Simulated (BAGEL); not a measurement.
**FCI/STO-3G (density fitting with qzvpp-jkfit) run of SiH2Br− (SMILES [SiH2-]Br)**

Aim: the vertical singlet–triplet gap of SiH2Br− at FCI/STO-3G (density fitting with qzvpp-jkfit), from 2 runs. 

The results are computed with BAGEL 1.2.2.

6 further runs of the same task are left out: 2 that didn't finish, 4 set aside as unsound or not needed.

## Step 1: The system as given

SiH2Br− has 4 atoms, charge -1, and is taken as a singlet. As SMILES, `[SiH2-]Br`. The coordinates come from a GFN2-xTB relaxation.

Bond lengths: Si1–Br2 2.425 Å, Si1–H3 1.496 Å, Si1–H4 1.496 Å. Angles: Br2–Si1–H3 94.3°, Br2–Si1–H4 94.3°, H3–Si1–H4 98.4°.

## Step 2: The energy at FCI/STO-3G (density fitting with qzvpp-jkfit)

Contents of job.json:

```json
{ "bagel": [

{
  "title": "molecule",
  "basis": "sto-3g",
  "df_basis": "qzvpp-jkfit",
  "angstrom": "true",
  "geometry": [
    { "atom": "Si", "xyz": [   -0.191960,   -0.343010,   -0.619410 ] },
    { "atom": "Br", "xyz": [    1.687710,   -0.271360,    0.911070 ] },
    { "atom": "H", "xyz": [   -1.209900,   -0.529990,    0.461390 ] },
    { "atom": "H", "xyz": [   -0.285850,    1.144360,   -0.753060 ] }
  ]
},
{
  "title": "hf",
  "charge": -1
},
{
  "title": "fci",
  "nstate": 1,
  "charge": -1,
  "ncore": 14
}

]}
```

Run with:

```
$ BAGEL_NUM_THREADS=1 BAGEL job.json > job.out
```

Standard output:

```text
* using 1 threads per process

  ===============================================================
  ===============================================================

  *** Geometry ***

  { "atom" : "Si", "xyz" : [     -0.362752,     -0.648195,     -1.170515 ] },
  { "atom" : "Br", "xyz" : [      3.189310,     -0.512796,      1.721673 ] },
  { "atom" : "H", "xyz" : [     -2.286380,     -1.001536,      0.871901 ] },
  { "atom" : "H", "xyz" : [     -0.540178,      2.162527,     -1.423077 ] },

  Number of auxiliary basis functions:      430

  Since a DF basis is specified, we compute 2- and 3-index integrals:
    o Being stored without compression. Storage requirement is 0.003 GB

  Number of basis functions:       29
  Number of electrons      :       51

    * METHOD: MOLECULE                             0.06

  *** RHF ***

  === Nuclear Repulsion ===
   129.6442434224

      * DIIS with orbital gradients will be used.

  === RHF iteration (sto-3g) ===
      0      -2831.29356810          0.00364788           0.01
      1      -2831.30396929          0.00097974           0.01
      2      -2831.30482023          0.00022582           0.01
      3      -2831.30487504          0.00007095           0.01
      4      -2831.30488011          0.00001199           0.01
      5      -2831.30488025          0.00000177           0.01
      6      -2831.30488025          0.00000020           0.01
      7      -2831.30488025          0.00000002           0.01
      8      -2831.30488025          0.00000000           0.01
    * SCF iteration converged.

    * Permanent dipole moment:
           (   -0.723895,     0.051786,    -0.479458) a.u.

    * METHOD: HF                                   0.13

  ---------------------------
        FCI calculation
  ---------------------------

  Performs exactly the same way as Knowles & Handy 1984 CPL

  o alpha-beta strings
      length:           910
  o size of the space
      determinant space:  207025
      spin-adapted space: 63700

  o single displacement lists (alpha)
      length:         21840
  o single displacement lists (beta)
      length:         21840

     guess   0:   closed 111111111111...      open ...............

  === FCI iteration ===

      0  0     -2831.30488025     5.44e-04      0.31
      1  0     -2831.35169924     1.58e-04      0.31
      2  0     -2831.35443466     4.95e-05      0.31
      3  0     -2831.35468384     1.41e-05      0.31
      4  0     -2831.35470462     4.01e-06      0.31
      5  0     -2831.35470622     1.22e-06      0.31
      6  0     -2831.35470634     3.84e-07      0.30
      7  0     -2831.35470636     9.94e-08      0.31
      8  0     -2831.35470636     2.96e-08      0.31
      9  0     -2831.35470636     8.23e-09      0.31
     10  0     -2831.35470636     2.32e-09      0.31
     11  0     -2831.35470636     6.81e-10      0.32
     12  0     -2831.35470636     1.92e-10      0.31
     13  0 *   -2831.35470636     5.19e-11      0.31

     * ci vector, state   0, <S^2> = -0.0000
       222222222222...    -0.9780794261
       22222222222.2..     0.0670665855
       2222222.2222.2.     0.0613514614
       22222222222..2.     0.0536464032

    * METHOD: FCI                                  4.42

  ===============================================================
```

Wall time 4.8 s (1 thread of AMD EPYC 9R45 (Zen 5), shared host); peak memory 0.47 GiB.

## Step 3: The triplet, same level

Contents of input.json:

```json
{ "bagel": [

{
  "title": "molecule",
  "basis": "sto-3g",
  "df_basis": "qzvpp-jkfit",
  "angstrom": true,
  "geometry": [
    { "atom": "Si", "xyz": [      -0.191960,      -0.343010,      -0.619410 ] },
    { "atom": "Br", "xyz": [       1.687710,      -0.271360,       0.911070 ] },
    { "atom": "H", "xyz": [      -1.209900,      -0.529990,       0.461390 ] },
    { "atom": "H", "xyz": [      -0.285850,       1.144360,      -0.753060 ] }
  ]
},

{ "title": "hf", "charge": -1 },

{ "title": "fci", "nstate": 1, "charge": -1, "ncore": 14, "nspin": 2 }

]}
```

Run with:

```
$ BAGEL_NUM_THREADS=1 BAGEL input.json > input.out
```

Standard output:

```text
* using 1 threads per process

  ===============================================================
  ===============================================================

  *** Geometry ***

  { "atom" : "Si", "xyz" : [     -0.362752,     -0.648195,     -1.170515 ] },
  { "atom" : "Br", "xyz" : [      3.189310,     -0.512796,      1.721673 ] },
  { "atom" : "H", "xyz" : [     -2.286380,     -1.001536,      0.871901 ] },
  { "atom" : "H", "xyz" : [     -0.540178,      2.162527,     -1.423077 ] },

  Number of auxiliary basis functions:      430

  Since a DF basis is specified, we compute 2- and 3-index integrals:
    o Being stored without compression. Storage requirement is 0.003 GB

  Number of basis functions:       29
  Number of electrons      :       51

    * METHOD: MOLECULE                             0.06

  *** RHF ***

  === Nuclear Repulsion ===
   129.6442434224

      * DIIS with orbital gradients will be used.

  === RHF iteration (sto-3g) ===
      0      -2831.29356810          0.00364788           0.01
      1      -2831.30396929          0.00097974           0.01
      2      -2831.30482023          0.00022582           0.01
      3      -2831.30487504          0.00007095           0.01
      4      -2831.30488011          0.00001199           0.01
      5      -2831.30488025          0.00000177           0.01
      6      -2831.30488025          0.00000020           0.01
      7      -2831.30488025          0.00000002           0.01
      8      -2831.30488025          0.00000000           0.01
    * SCF iteration converged.

    * Permanent dipole moment:
           (   -0.723895,     0.051786,    -0.479458) a.u.

    * METHOD: HF                                   0.14

  ---------------------------
        FCI calculation
  ---------------------------

  Performs exactly the same way as Knowles & Handy 1984 CPL

  o alpha-beta strings
      length:          1470
  o size of the space
      determinant space:  143325
      spin-adapted space: 98280

  o single displacement lists (alpha)
      length:          4095
  o single displacement lists (beta)
      length:         75075

     guess   0:   closed 11111111111....      open ...........11..

  === FCI iteration ===

      0  0     -2831.12237273     6.11e-04      0.22
      1  0     -2831.16618629     2.32e-04      0.21
      2  0     -2831.17119672     7.64e-05      0.21
      3  0     -2831.17172456     2.74e-05      0.21
      4  0     -2831.17179755     1.08e-05      0.21
      5  0     -2831.17180681     4.03e-06      0.21
      6  0     -2831.17180810     1.26e-06      0.21
      7  0     -2831.17180822     4.42e-07      0.21
      8  0     -2831.17180824     1.53e-07      0.22
      9  0     -2831.17180824     5.31e-08      0.21
     10  0     -2831.17180824     1.70e-08      0.21
     11  0     -2831.17180824     5.24e-09      0.21
     12  0     -2831.17180824     1.70e-09      0.21
     13  0     -2831.17180824     6.00e-10      0.21
     14  0     -2831.17180824     2.09e-10      0.22
     15  0 *   -2831.17180824     6.74e-11      0.20

     * ci vector, state   0, <S^2> = 2.0000
       22222222222aa..    -0.9671373042
       222222222a22a..    -0.1137144176
       22222222a222a..    -0.0844993397
       222222a22222a..     0.0705879762
       2222222.222aa2.     0.0635679576

    * METHOD: FCI                                  3.47

  ===============================================================
```

Wall time 3.9 s (1 thread of AMD EPYC 9R45 (Zen 5), shared host); peak memory 0.35 GiB.

## Step 4: Summary of results

At FCI/STO-3G (density fitting with qzvpp-jkfit), 14 core orbitals frozen:

| quantity | value |
| --- | --- |
| singlet: total energy | -2831.35471 Eh |
| triplet: total energy | -2831.17181 Eh |
| vertical energy of the triplet above the singlet | 4.977 eV |

What this shows: At this shape the triplet lies 4.98 eV (480 kJ/mol) above the singlet. For an anion a state so high probably lies above electron detachment. In a minimal basis such a difference can be off by several eV, whatever the method.
